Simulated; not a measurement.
# AlCd3: the cost of one run

Program: an electronic-structure code. Level of theory: DFT PBEsol, scalar-relativistic, plane waves, PAW. These are calculated values, not measurements.

1 further run of the same task is left out (set aside as unsound or not needed).

## Step 1: The system as given

The structure is cubic, space group Fm-3m (No. 225). The conventional cell has a = 5.767 Å, b = 5.767 Å, c = 5.767 Å, α = 90.00°, β = 90.00°, γ = 90.00°. Al (site symmetry m-3m) has 8 Cu at 2.50 Å as nearest neighbours. Cu (site symmetry m-3m) is surrounded by 8 Cu at 2.50 Å. Around Cu (site symmetry -43m) lie 4 Al at 2.50 Å and 4 Cu at 2.50 Å.

Structure file:

```cif
data_structure
_symmetry_space_group_name_H-M 'P 1'
_symmetry_Int_Tables_number 1
_cell_length_a 4.0778
_cell_length_b 4.0778
_cell_length_c 4.0778
_cell_angle_alpha 60.000
_cell_angle_beta 60.000
_cell_angle_gamma 60.000
_cell_volume 47.95
loop_
_atom_site_label
_atom_site_type_symbol
_atom_site_fract_x
_atom_site_fract_y
_atom_site_fract_z
_atom_site_occupancy
Al1 Al 0.00000 0.00000 0.00000 1
Cu1 Cu 0.50000 0.50000 0.50000 1
Cu2 Cu 0.25000 0.25000 0.25000 1
Cu3 Cu 0.75000 0.75000 0.75000 1
```

It goes back to an entry of the Materials Project, which need not be the stable form.

This cell was relaxed beforehand with the same method: volume 11.99 Å³/atom, gap on the mesh none (metal).

## Step 2: Cu → Cd: the starting cell

AlCd3 starts from the relaxed positions of AlCu3, with all lengths scaled by 1.046, a guess from tabulated radii.

## Step 3: Probe: one point at the start (AlCd3)

input.yaml

```yaml
crystal:
  lattice:
    - [0.0, 3.0172960413, 3.0172960413]
    - [3.0172960413, 0.0, 3.0172960413]
    - [3.0172960413, 3.0172960413, 0.0]
  atoms:
    - { symbol: Al, position: [0.0, 0.0, 0.0] }
    - { symbol: Cd, position: [0.5, 0.5, 0.5] }
    - { symbol: Cd, position: [0.25, 0.25, 0.25] }
    - { symbol: Cd, position: [0.75, 0.75, 0.75] }
basis:
  ecutwfc: 420
kpoints:
  mp_grid: { grid: [6, 6, 6] }
hamiltonian:
  xc: pbesol
scf:
  occupations: { method: gaussian, width: 0.1 }
output:
  forces: true
  stress: true
  eigenvalues: true
```

The run is started by

```bash
$ dft run input.yaml --threads 1 --pin off --max-ram 2560MiB --backend cpu --events-out ev --progress --plain --runs-dir out
```

Q: Estimate wall time and peak memory on 1 thread of Intel Xeon Platinum 8375C at 2.90GHz (Ice Lake), shared host.

About 2 s, with a peak of 0.36 GiB.
